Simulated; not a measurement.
# In: what a guessed cell relaxes into

The task: take a trial cell of In to zero force and stress.

Program: an electronic-structure code. Level of theory: DFT PBE, scalar-relativistic, plane waves, PAW. These are calculated values, not measurements.

1 further run of the same task is left out (it didn't finish).

### 1 The system as given

It takes space group P-3m1 (No. 164, trigonal). Conventional cell: a = 4.254 Å, b = 4.254 Å, c = 7.089 Å, α = 90.00°, β = 90.00°, γ = 120.00°. In (site symmetry 3m) is surrounded by 4 In at 2.79 to 2.80 Å. In (site symmetry 3m) has 6 In at 2.79 to 2.94 Å as nearest neighbours.

As a file:

```cif
data_structure
_symmetry_space_group_name_H-M 'P 1'
_symmetry_Int_Tables_number 1
_cell_length_a 4.2543
_cell_length_b 4.2543
_cell_length_c 7.0886
_cell_angle_alpha 90.000
_cell_angle_beta 90.000
_cell_angle_gamma 120.000
_cell_volume 111.11
loop_
_atom_site_label
_atom_site_type_symbol
_atom_site_fract_x
_atom_site_fract_y
_atom_site_fract_z
_atom_site_occupancy
In1 In 0.00000 0.00000 0.80256 1
In2 In 0.00000 0.00000 0.19744 1
In3 In 0.33333 0.66667 0.61461 1
In4 In 0.66667 0.33333 0.38539 1
```

Recipe of the guess: 4-, 6-connected net of one element (P-3m1, No. 164). Lengths come from tabulated atomic sizes and are only a guess.

### 2 A first look at the guess

The input, input.yaml:

```yaml
crystal:
  lattice:
    - [4.25431052, 0.0, 0.0]
    - [-2.12715526, 3.68434099, 0.0]
    - [0.0, 0.0, 7.08862771]
  atoms:
    - { symbol: In, position: [0.0, 0.0, 0.8025568] }
    - { symbol: In, position: [0.0, 0.0, 0.1974432] }
    - { symbol: In, position: [0.33333333, 0.66666667, 0.61460589] }
    - { symbol: In, position: [0.66666667, 0.33333333, 0.38539411] }
basis:
  ecutwfc: 420
kpoints:
  mp_grid: { grid: [6, 6, 4] }
hamiltonian:
  xc: pbe
scf:
  occupations: { method: gaussian, width: 0.1 }
  lower_state_search: "off"
output:
  forces: true
  stress: true
  eigenvalues: true
```

Run with:

```console
dft run input.yaml --threads 1 --pin off --max-ram 2560MiB --backend cpu --events-out ev --progress --plain --runs-dir out
```

What it wrote:

```text
[... 28 lines left out ...]
SCF 1 converged in 6 iterations: F = -22390.145009 eV  dr2 = 8.10e-9
SCF converged after 6 iterations
Free energy (F): -22390.145009 eV
Harris-Foulkes:  -22390.145009 eV  (|F-HF|=8.46e-9)
Internal energy: -22390.141696 eV  (E = F + TS)
E sigma→0 (E₀):  -22390.143353 eV
Entropy (-TS):   -0.003313 eV (-0.828 meV/atom)
Fermi energy:    9.359637 eV
--- Per-component energies (eV) ---
  E_band       = -151.662510
  E_kinetic    = 973.508717
  E_local      = -5047.143195  (includes V_loc(G=0)·N_el)
  E_nonlocal   = 1463.823405
  E_hartree    = 2030.537851
  E_xc         = -865.773844
  E_vxc        = -402.738547  (∫ρ·V_xc dr)
  E_paw        = -16611.047223  (= ΣΔE_a)
  E_vpaw       = -1200.187698  (= ΣTr[D̂ρ^β])
  E_aug_tail   = 0.000101  (compensation charges beyond the density's cutoff)
  E_ewald      = -4334.047509
  E_smearing   = -0.003313  (= −TS)
  E_closure    = -0.000000  (closes the sum)
  Σ components = -22390.145009   (vs F -22390.145009, Δ=0.00e0)
--- Forces (eV/Å), atoms counted from 1 ---
  atom   1  In     0.00000000    -0.00000000     0.46200379
  atom   2  In     0.00000000     0.00000000    -0.46200379
  atom   3  In    -0.00000000     0.00000000    -0.52499739
  atom   4  In     0.00000000    -0.00000000     0.52499739
  max |Σ_I F_I| component: 1.11e-16 eV/Å
--- Stress (GPa, compression-positive) ---
        8.972016      -0.000000       0.000000
       -0.000000       8.972016      -0.000000
        0.000000      -0.000000       6.663012
  P = ⅓ Tr σ = 8.2023 GPa (82.023 kbar)
--- Band table (eV; the first three rows and the last of 24) ---
  k-point 0: bands = ["-5.9867", "-5.9867", "-5.7975", "-5.7975", "-5.7431", "-5.6854", "-5.6854", "-5.5576", "-5.4977", "-5.4977", "-5.1920", "-5.1920", "-5.1819", "-5.1070", "-5.1070", "-5.1015", "-5.0013", "-5.0013", "-4.8292", "-4.8292", "-0.4114", "2.5320", "4.0817", "11.2395", "11.2395", "11.2590", "11.2590", "11.6507", "12.5857", "13.2322", "14.2552", "14.2552"]
  k-point 1: bands = ["-6.0036", "-6.0036", "-5.7533", "-5.7533", "-5.7477", "-5.6937", "-5.6937", "-5.5162", "-5.5096", "-5.5096", "-5.2652", "-5.1974", "-5.1974", "-5.1027", "-5.1027", "-5.0539", "-5.0341", "-5.0341", "-4.8024", "-4.8024", "-0.2885", "1.8015", "5.2684", "9.7130", "11.0512", "11.0512", "11.6373", "11.6373", "13.1835", "13.4336", "13.5734", "13.5734"]
  k-point 2: bands = ["-6.0168", "-6.0168", "-5.7515", "-5.7099", "-5.7099", "-5.6938", "-5.6938", "-5.5360", "-5.5360", "-5.4448", "-5.3575", "-5.1858", "-5.1858", "-5.1230", "-5.1230", "-5.0500", "-5.0500", "-5.0283", "-4.7816", "-4.7816", "-0.1185", "1.2853", "7.1869", "7.4863", "10.9960", "10.9960", "12.0063", "12.0063", "12.9630", "12.9630", "13.3787", "13.5239"]
  k-point 23: bands = ["-5.8374", "-5.8374", "-5.7529", "-5.7031", "-5.6193", "-5.6193", "-5.5072", "-5.4161", "-5.4161", "-5.3690", "-5.3690", "-5.3049", "-5.3049", "-5.2290", "-5.1933", "-5.1426", "-5.1426", "-5.0253", "-5.0136", "-5.0136", "3.8409", "3.8466", "3.8466", "4.0013", "6.8310", "6.8310", "9.9621", "11.6858", "11.7722", "11.7722", "13.8445", "13.8445"]
```

Wall time 3.8 s (1 thread of Arm Neoverse V2, shared host); peak memory 0.36 GiB.

Read-out: pressure 8.2 GPa, largest force 0.52 eV/Å, gap on this mesh none (metal). A guess like this is first relaxed loosely on the coarse mesh.

### 3 Rough relaxation on the coarse mesh

input.yaml: that of step 2 with these lines changed.

```diff
@@ -23 +23,6 @@
   eigenvalues: true
+relax:
+  adjacent_minimum: "off"
+  f_tol: 0.04
+  max_steps: 70
+  cell: { stress_tol: 0.4 }
```

Run with:

```console
dft run input.yaml --threads 1 --pin off --max-ram 2560MiB --backend cpu --events-out ev --progress --plain --runs-dir out
```

What it wrote:

```text
Warning: RAYON_NUM_THREADS=1 ignored (pool sized by the plan → 1); use --threads N
Engine: dft, aarch64-unknown-linux-gnu
Pseudopotentials: kind: paw
Pseudopotential: In, paw, valence charge 13, recommended cutoff 420 eV (normal), In.paw
Functional definition: PBE
  parameter kappa = 0.804
  parameter beta = 0.06672455060314922
  exchange = pbe_x(kappa = kappa, mu = beta*pi^2/3)
  correlation = pbe_c(beta = beta)
Crystal: 4 atoms, lattice volume = 111.109 Å³
Basis set: ecut = 420 eV, 2165 PW (Γ), exchange–correlation on 60×60×96 points (8 copies of the dense FFT grid, shifted against one another)
Bands: 32, of which v1, the nominal top of the filled ones, is band 26 counted from 1 (25 counted from 0)
Symmetry: 12 space group operations
Space group: P-3m1 (ITA 164), of the structure as read, at distance tolerance 4.8e-5 Å
k-points: 24 of 144
Non-local potential: In, projectors of the file, l = 0: 2, l = 1: 2, l = 2: 2, l = 3: 2
PAW form: soft (Blöchl's): semilocal exchange-correlation on the pseudo side does not see the compensation charge
PAW one-centre angular grid: In, 590 points (default); XC on 64 Gauss nodes
Initial density: superposition of atomic densities (neutral atoms: chi_scale 0, normalization atom), corrected by the library's trained network
Initial wavefunctions: pseudopotential atomic-orbital guess
Functional: x = pbe(κ = 0.804, μ = 0.2195149727645171), c = pbe(β = 0.06672455060314922)
SCF iter   1: F=—  HF=-22390.144554 eV  |F-HF|=—  |Δ(HF+E_count)|=         —  Δρ=1.08e-3  dr2=2.22e-3  ethr=1.77e-3  ⟨swp⟩=6.6  Hψ=3319  notcnv=0
preconditioner: auto → LDOS  [insulator: Δε(μ)=0.161 eV  Ē_g=15.349 eV  σ=0.100 eV  W_gap=0.70  n_scr=22 (ndim 8)  ℏωp=25.4 eV  f_vac=0.032  D(μ)=0.67/eV (n_scr^D=2)  ε∞_Penn≈3.7  β→1.0]
SCF iter   2: F=—  HF=-22390.145842 eV  |F-HF|=—  |Δ(HF+E_count)|=   1.29e-3  Δρ=8.96e-4  dr2=3.75e-3  ethr=4.26e-6  ⟨swp⟩=2.0  Hψ=1581  notcnv=0
SCF iter   3: F=—  HF=-22390.145058 eV  |F-HF|=—  |Δ(HF+E_count)|=   7.84e-4  Δρ=2.77e-4  dr2=2.84e-4  ethr=4.26e-6  ⟨swp⟩=2.0  Hψ=1351  notcnv=0
SCF iter   4: F=—  HF=-22390.145001 eV  |F-HF|=—  |Δ(HF+E_count)|=   5.69e-5  Δρ=4.46e-5  dr2=4.57e-6  ethr=5.46e-7  ⟨swp⟩=2.9  Hψ=1338  notcnv=0
SCF iter   5: F=—  HF=-22390.145010 eV  |F-HF|=—  |Δ(HF+E_count)|=   8.70e-6  Δρ=1.97e-5  dr2=5.10e-7  ethr=8.78e-9  ⟨swp⟩=2.0  Hψ=1348  notcnv=0
SCF iter   6: F=-22390.145009 eV  HF=-22390.145009 eV  |F-HF|=8.46e-9  |Δ(HF+E_count)|=   1.13e-7  Δρ=2.46e-6  dr2=8.09e-9  ethr=1.92e-10  ⟨swp⟩=8.8  Hψ=3441  notcnv=0
SCF 1 converged in 6 iterations: F = -22390.145009 eV  dr2 = 8.09e-9
relax step   1: F+E_penalty+E_count = -22390.14500941 eV  Δ(F+E_penalty+E_count) = +0.000e0 eV  max|allowed force component| = 5.250e-1 eV/Å  Δτ_max = 0.0000 Å  P = +8.202 GPa  Ω = 111.109 Å³  (6 SCF iters, dr2 threshold 1.00e-7 eV, accepted)
Crystal: 4 atoms, lattice volume = 126.636 Å³
Basis set: ecut = 420 eV, 2539 PW (Γ), exchange–correlation on 60×60×96 points (8 copies of the dense FFT grid, shifted against one another)
Initial density: handed on by an earlier stage of this run
Initial wavefunctions: those handed on with the density
iter 1 solved again at ethr=3.61e-5 eV; its pass at ethr=3.10e-3 eV (dr2=1.88e-2 eV) is discarded
SCF iter   1: F=—  HF=-22390.624918 eV  |F-HF|=—  |Δ(HF+E_count)|=         —  Δρ=3.86e-3  dr2=1.84e-2  ethr=3.61e-5  ⟨swp⟩=1.0  Hψ=4758  notcnv=0
preconditioner: auto → LDOS  [insulator: Δε(μ)=0.108 eV  Ē_g=14.936 eV  σ=0.100 eV  W_gap=0.54  n_scr=22 (ndim 8)  ℏωp=23.8 eV  f_vac=0.064  D(μ)=1.19/eV (n_scr^D=2)  ε∞_Penn≈3.5  β→1.0]
SCF iter   2: F=—  HF=-22390.626602 eV  |F-HF|=—  |Δ(HF+E_count)|=   1.68e-3  Δρ=2.98e-3  dr2=1.05e-2  ethr=3.54e-5  ⟨swp⟩=2.0  Hψ=1536  notcnv=0
SCF iter   3: F=—  HF=-22390.622417 eV  |F-HF|=—  |Δ(HF+E_count)|=   4.18e-3  Δρ=5.31e-4  dr2=4.23e-4  ethr=2.02e-5  ⟨swp⟩=2.0  Hψ=1385  notcnv=0
SCF iter   4: F=—  HF=-22390.622409 eV  |F-HF|=—  |Δ(HF+E_count)|=   8.17e-6  Δρ=1.19e-4  dr2=2.51e-5  ethr=8.13e-7  ⟨swp⟩=2.0  Hψ=1386  notcnv=0
SCF iter   5: F=—  HF=-22390.622409 eV  |F-HF|=—  |Δ(HF+E_count)|=   1.38e-7  Δρ=3.54e-5  dr2=2.46e-6  ethr=4.82e-8  ⟨swp⟩=2.0  Hψ=1386  notcnv=0
SCF iter   6: F=-22390.622409 eV  HF=-22390.622409 eV  |F-HF|=1.03e-8  |Δ(HF+E_count)|=   6.89e-7  Δρ=1.01e-5  dr2=1.82e-7  ethr=7.69e-10  ⟨swp⟩=6.8  Hψ=3161  notcnv=0
SCF 2 converged in 6 iterations: F = -22390.622409 eV  dr2 = 1.82e-7
relax step   2: F+E_penalty+E_count = -22390.62240933 eV  Δ(F+E_penalty+E_count) = -4.774e-1 eV  max|allowed force component| = 2.577e-1 eV/Å  Δτ_max = 0.0519 Å  P = +1.718 GPa  Ω = 126.636 Å³  energy of the carried Pulay correction = -3.863e-3 eV  (6 SCF iters, dr2 threshold 4.00e-7 eV, accepted)
Crystal: 4 atoms, lattice volume = 132.117 Å³
Basis set: ecut = 420 eV, 2611 PW (Γ), exchange–correlation on 60×60×96 points (8 copies of the dense FFT grid, shifted against one another)
iter 1 solved again at ethr=1.24e-5 eV; its pass at ethr=3.10e-3 eV (dr2=6.43e-3 eV) is discarded
SCF iter   1: F=—  HF=-22390.692193 eV  |F-HF|=—  |Δ(HF+E_count)|=         —  Δρ=2.81e-3  dr2=6.43e-3  ethr=1.24e-5  ⟨swp⟩=1.8  Hψ=4686  notcnv=0
preconditioner: auto → LDOS  [metal: Δε(μ)=0.032 eV  Ē_g=14.777 eV  σ=0.100 eV  W_gap=0.18  n_scr=22 (ndim 8)  ℏωp=23.3 eV  f_vac=0.080  D(μ)=2.28/eV (n_scr^D=10)  β→1.0]
SCF iter   2: F=—  HF=-22390.691673 eV  |F-HF|=—  |Δ(HF+E_count)|=   5.20e-4  Δρ=9.40e-4  dr2=1.04e-3  ethr=1.24e-5  ⟨swp⟩=2.0  Hψ=1386  notcnv=0
SCF iter   3: F=—  HF=-22390.691570 eV  |F-HF|=—  |Δ(HF+E_count)|=   1.04e-4  Δρ=5.17e-4  dr2=3.06e-4  ethr=2.00e-6  ⟨swp⟩=2.0  Hψ=1386  notcnv=0
SCF iter   4: F=—  HF=-22390.691471 eV  |F-HF|=—  |Δ(HF+E_count)|=   9.88e-5  Δρ=1.60e-4  dr2=2.55e-5  ethr=5.88e-7  ⟨swp⟩=2.0  Hψ=1257  notcnv=0
SCF iter   5: F=—  HF=-22390.691466 eV  |F-HF|=—  |Δ(HF+E_count)|=   5.12e-6  Δρ=4.95e-5  dr2=2.95e-6  ethr=4.89e-8  ⟨swp⟩=2.0  Hψ=1372  notcnv=0
SCF iter   6: F=-22390.691465 eV  HF=-22390.691465 eV  |F-HF|=4.73e-8  |Δ(HF+E_count)|=   6.99e-7  Δρ=9.06e-6  dr2=1.08e-7  ethr=7.69e-10  ⟨swp⟩=3.6  Hψ=3195  notcnv=0
SCF 3 converged in 6 iterations: F = -22390.691465 eV  dr2 = 1.08e-7
relax step   3: F+E_penalty+E_count = -22390.69146484 eV  Δ(F+E_penalty+E_count) = -6.906e-2 eV  max|allowed force component| = 9.383e-2 eV/Å  Δτ_max = 0.0618 Å  P = +0.747 GPa  Ω = 132.117 Å³  energy of the carried Pulay correction = -5.044e-3 eV  (6 SCF iters, dr2 threshold 4.00e-7 eV, accepted)
[... from here on, the SCF cycles and remarks between the steps are left out ...]
relax step   4: F+E_penalty+E_count = -22390.74978882 eV  Δ(F+E_penalty+E_count) = -5.832e-2 eV  max|allowed force component| = 2.093e-1 eV/Å  Δτ_max = 0.0665 Å  P = -0.249 GPa  Ω = 138.113 Å³  energy of the carried Pulay correction = -6.246e-3 eV  (6 SCF iters, dr2 threshold 4.00e-7 eV, accepted)
relax step   5: F+E_penalty+E_count = -22390.79746746 eV  Δ(F+E_penalty+E_count) = -4.768e-2 eV  max|allowed force component| = 8.089e-2 eV/Å  Δτ_max = 0.0682 Å  P = -0.450 GPa  Ω = 138.922 Å³  energy of the carried Pulay correction = -6.401e-3 eV  (6 SCF iters, dr2 threshold 4.00e-7 eV, accepted)
relax step   6: F+E_penalty+E_count = -22390.79088758 eV  Δ(F+E_penalty+E_count) = +6.580e-3 eV  max|allowed force component| = 1.992e-1 eV/Å  Δτ_max = 0.0792 Å  P = -0.209 GPa  Ω = 136.886 Å³  energy of the carried Pulay correction = -6.007e-3 eV  (6 SCF iters, dr2 threshold 4.00e-7 eV, rejected (line search))
relax step   7: F+E_penalty+E_count = -22390.81575486 eV  Δ(F+E_penalty+E_count) = -1.829e-2 eV  max|allowed force component| = 3.996e-2 eV/Å  Δτ_max = 0.0294 Å  P = -0.033 GPa  Ω = 136.523 Å³  energy of the carried Pulay correction = -5.935e-3 eV  (7 SCF iters, accepted)
relax step   8: F+E_penalty+E_count = -22390.83307128 eV  Δ(F+E_penalty+E_count) = -1.732e-2 eV  max|allowed force component| = 3.980e-2 eV/Å  Δτ_max = 0.0000 Å  P = +0.254 GPa  Ω = 136.523 Å³  stress off target by 4.98e-1 GPa  SCF on the basis re-selected at this cell (its energy is not comparable with the rows above)  (6 SCF iters)
relax step   9: F+E_penalty+E_count = -22390.83228712 eV  Δ(F+E_penalty+E_count) = +7.842e-4 eV  max|allowed force component| = 2.468e-2 eV/Å  Δτ_max = 0.0610 Å  P = -0.516 GPa  Ω = 140.124 Å³  energy of the carried Pulay correction = -6.868e-4 eV  (6 SCF iters, dr2 threshold 4.00e-7 eV, rejected (line search))
relax step  10: F+E_penalty+E_count = -22390.83982263 eV  Δ(F+E_penalty+E_count) = -6.751e-3 eV  max|allowed force component| = 1.259e-2 eV/Å  Δτ_max = 0.0326 Å  P = -0.010 GPa  Ω = 137.540 Å³  energy of the carried Pulay correction = -1.958e-4 eV  (7 SCF iters, accepted)
iter 1 solved again at ethr=4.43e-7 eV; its pass at ethr=3.10e-3 eV (dr2=2.30e-4 eV) is discarded
SCF iter   1: F=—  HF=-22390.840012 eV  |F-HF|=—  |Δ(HF+E_count)|=         —  Δρ=2.49e-5  dr2=1.43e-7  ethr=4.43e-7  ⟨swp⟩=2.4  Hψ=4780  notcnv=0
eigensolver tolerance schedule: the retry pair's looser diagonalisation over-reported the residual by 1613.16 of it (diagonalisation noise at 0.30 of the residual, at the tolerance the schedule requests for it); recorded, not acted on — ethr = c·dr2/N_el stays at c = 1.0e-1
preconditioner: auto → LDOS  [metal: Δε(μ)=0.072 eV  Ē_g=14.651 eV  σ=0.100 eV  W_gap=0.39  n_scr=22 (ndim 8)  ℏωp=22.8 eV  f_vac=0.105  D(μ)=1.59/eV (n_scr^D=2)  β→1.0]
SCF iter   2: F=—  HF=-22390.840016 eV  |F-HF|=—  |Δ(HF+E_count)|=   4.14e-6  Δρ=9.69e-6  dr2=7.85e-8  ethr=2.74e-10  ⟨swp⟩=3.5  Hψ=1906  notcnv=0
SCF iter   3: F=—  HF=-22390.840016 eV  |F-HF|=—  |Δ(HF+E_count)|=   4.65e-8  Δρ=1.77e-6  dr2=2.73e-9  ethr=1.51e-10  ⟨swp⟩=2.0  Hψ=1378  notcnv=0
SCF iter   4: F=-22390.840016 eV  HF=-22390.840016 eV  |F-HF|=2.66e-10  |Δ(HF+E_count)|=   5.80e-9  Δρ=2.72e-7  dr2=4.76e-11  ethr=4.92e-12  ⟨swp⟩=5.8  Hψ=2679  notcnv=0
SCF 11 converged in 4 iterations: F = -22390.840016 eV  dr2 = 4.76e-11
relax step  11: F+E_penalty+E_count = -22390.84001638 eV  Δ(F+E_penalty+E_count) = -1.938e-4 eV  max|allowed force component| = 1.259e-2 eV/Å  Δτ_max = 0.0000 Å  P = -0.011 GPa  Ω = 137.540 Å³  stress off target by 2.53e-2 GPa  SCF on the basis re-selected at this cell (its energy is not comparable with the rows above)  (4 SCF iters)
basis re-selected at this cell: Δ(F+E_penalty+E_count) = -1.938e-4 eV, ΔP = -0.001 GPa vs the last step (what re-selecting the basis moved, of the pressure what is left beyond the Pulay correction that the steps carried, after the strain that the cell walked since its last selection, with what the two solves' SCF thresholds leave and, on support functions, any second-order correction that the steps lacked; it is no measure of the basis error at this ecutwfc). This SCF's stress stands 2.53e-2 GPa from its target on what of the cell is left free (relax.cell.stress_tol is 4.00e-1 GPa) and its largest allowed force component is 1.26e-2 eV/Å (relax.f_tol is 4.00e-2 eV/Å): within both
SCF converged after 4 iterations
Free energy (F): -22390.840016 eV
Harris-Foulkes:  -22390.840016 eV  (|F-HF|=2.66e-10)
Internal energy: -22390.832079 eV  (E = F + TS)
E sigma→0 (E₀):  -22390.836048 eV
Entropy (-TS):   -0.007938 eV (-1.984 meV/atom)
Fermi energy:    6.775646 eV
--- Per-component energies (eV) ---
  E_band       = -268.886251
  E_kinetic    = 963.751171
  E_local      = -5623.583324  (includes V_loc(G=0)·N_el)
  E_nonlocal   = 1463.577203
  E_hartree    = 2260.574970
  E_xc         = -862.151933
  E_vxc        = -397.434452  (∫ρ·V_xc dr)
  E_paw        = -16608.731396  (= ΣΔE_a)
  E_vpaw       = -1196.347231  (= ΣTr[D̂ρ^β])
  E_aug_tail   = 0.000102  (compensation charges beyond the density's cutoff)
  E_ewald      = -3984.268870
  E_smearing   = -0.007938  (= −TS)
  E_closure    = 0.000000  (closes the sum)
  Σ components = -22390.840016   (vs F -22390.840016, Δ=0.00e0)
--- Forces (eV/Å), atoms counted from 1 ---
  atom   1  In    -0.00000000    -0.00000000     0.01259281
  atom   2  In     0.00000000     0.00000000    -0.01259281
  atom   3  In     0.00000000     0.00000000     0.00986362
  atom   4  In    -0.00000000    -0.00000000    -0.00986362
  max |Σ_I F_I| component: 4.63e-18 eV/Å
--- Stress (GPa, compression-positive) ---
       -0.003446      -0.000000      -0.000000
       -0.000000      -0.003446       0.000000
       -0.000000       0.000000      -0.025333
  P = ⅓ Tr σ = -0.0107 GPa (-0.107 kbar)
--- Band table (eV; the first three rows and the last of 24) ---
  k-point 0: bands = ["-7.9758", "-7.9758", "-7.9139", "-7.9139", "-7.8905", "-7.8342", "-7.8342", "-7.7406", "-7.6906", "-7.6906", "-7.6554", "-7.5614", "-7.5614", "-7.5554", "-7.5554", "-7.4838", "-7.4817", "-7.4817", "-7.3883", "-7.3883", "-1.7925", "1.6642", "2.9668", "7.3674", "7.3674", "7.5703", "7.5703", "7.5707", "7.6157", "10.2657", "10.5429", "10.5429"]
  k-point 1: bands = ["-7.9817", "-7.9817", "-7.8919", "-7.8919", "-7.8557", "-7.8367", "-7.8367", "-7.7400", "-7.7005", "-7.7005", "-7.6588", "-7.5851", "-7.5851", "-7.5331", "-7.5331", "-7.5158", "-7.4946", "-7.4946", "-7.3783", "-7.3783", "-1.6728", "0.8282", "4.1876", "7.0847", "7.4314", "7.4314", "7.6944", "7.6944", "8.0209", "9.5445", "9.8789", "9.8789"]
  k-point 2: bands = ["-7.9854", "-7.9854", "-7.8737", "-7.8737", "-7.8311", "-7.8311", "-7.8108", "-7.7382", "-7.7212", "-7.7212", "-7.6681", "-7.5903", "-7.5903", "-7.5533", "-7.5198", "-7.5198", "-7.5112", "-7.5112", "-7.3700", "-7.3700", "-1.5171", "0.2888", "5.7428", "6.0574", "7.4727", "7.4727", "7.9155", "7.9155", "8.6459", "8.8487", "9.3111", "9.3111"]
  k-point 23: bands = ["-7.9377", "-7.9377", "-7.9139", "-7.8578", "-7.8368", "-7.8368", "-7.7352", "-7.6836", "-7.6836", "-7.6713", "-7.6713", "-7.6261", "-7.6110", "-7.6110", "-7.5450", "-7.5450", "-7.5035", "-7.4893", "-7.4342", "-7.4342", "1.3894", "1.4818", "1.4818", "1.7053", "5.1038", "5.1038", "8.7951", "9.2280", "9.9575", "9.9575", "11.3927", "11.4317"]
--- Relaxed structure (9 steps of the walk, 7 accepted, 2 SCFs on fresh bases) ---
  F+E_penalty+E_count = -22390.84001638 eV   max|allowed force component| = 1.259e-2 eV/Å   (the final SCF, on the basis selected at the relaxed cell)
  cell:  # Å, volume = 137.5396 Å³
    - [4.895251169415679, 3.408651568314095e-33, 2.6953773307927076e-17]
    - [-2.4476255847078394, 4.239411870619457, -1.3476886653963538e-17]
    - [4.491098225089392e-17, 1.9452533326145533e-32, 6.627461262292336]
  atoms:
    - { symbol: In, position: [-3.686881093222685e-18, 1.3765326110698912e-33, 0.7726612065910947] }
    - { symbol: In, position: [3.686881093222685e-18, -1.4810793916574784e-33, 0.2273387934089051] }
    - { symbol: In, position: [0.3333333333333333, 0.6666666666666666, 0.6045329417573976] }
    - { symbol: In, position: [0.6666666666666666, 0.3333333333333333, 0.3954670582426023] }
```

Wall time 55 s (1 thread of Arm Neoverse V2, shared host); peak memory 0.4 GiB.

The steps of the relaxation:

```
step  energy from step 1 (eV/cell)  largest force component (eV/Å)  pressure (GPa)  volume (Å³)
   1                        0.0000                          0.5250            8.20       111.11
   2                       -0.4774                          0.2577            1.72       126.64
   3                       -0.5465                          0.0938            0.75       132.12
   4                       -0.6048                          0.2093           -0.25       138.11
   5                       -0.6525                          0.0809           -0.45       138.92
   6                       -0.6459                          0.1992           -0.21       136.89
   7                       -0.6707                          0.0400           -0.03       136.52
   8                       -0.6881                          0.0398            0.25       136.52
   9                       -0.6873                          0.0247           -0.52       140.12
  10                       -0.6948                          0.0126           -0.01       137.54
  11                       -0.6950                          0.0126           -0.01       137.54
```

Step 1 is the start. Steps 8, 11 each repeat the geometry before them on a plane-wave basis chosen anew, so the energy can jump there without any move. Steps 6, 9 were tried and not accepted.

|  | before | after | change |
| --- | --- | --- | --- |
| a (Å) | 4.254 | 4.895 | +15.1 % |
| b (Å) | 4.254 | 4.895 | +15.1 % |
| c (Å) | 7.089 | 6.627 | -6.5 % |
| volume (Å³/atom) | 27.78 | 34.38 | +23.8 % |
| shortest distance (Å) | 2.794 | 3.013 | +7.8 % |
| space group (0.01 Å) | P-3m1 | P-3m1 | same |

The run keeps the 12 symmetry operations of the start, so it could not have lowered the symmetry.

(Part 1 of 2 ends here.)
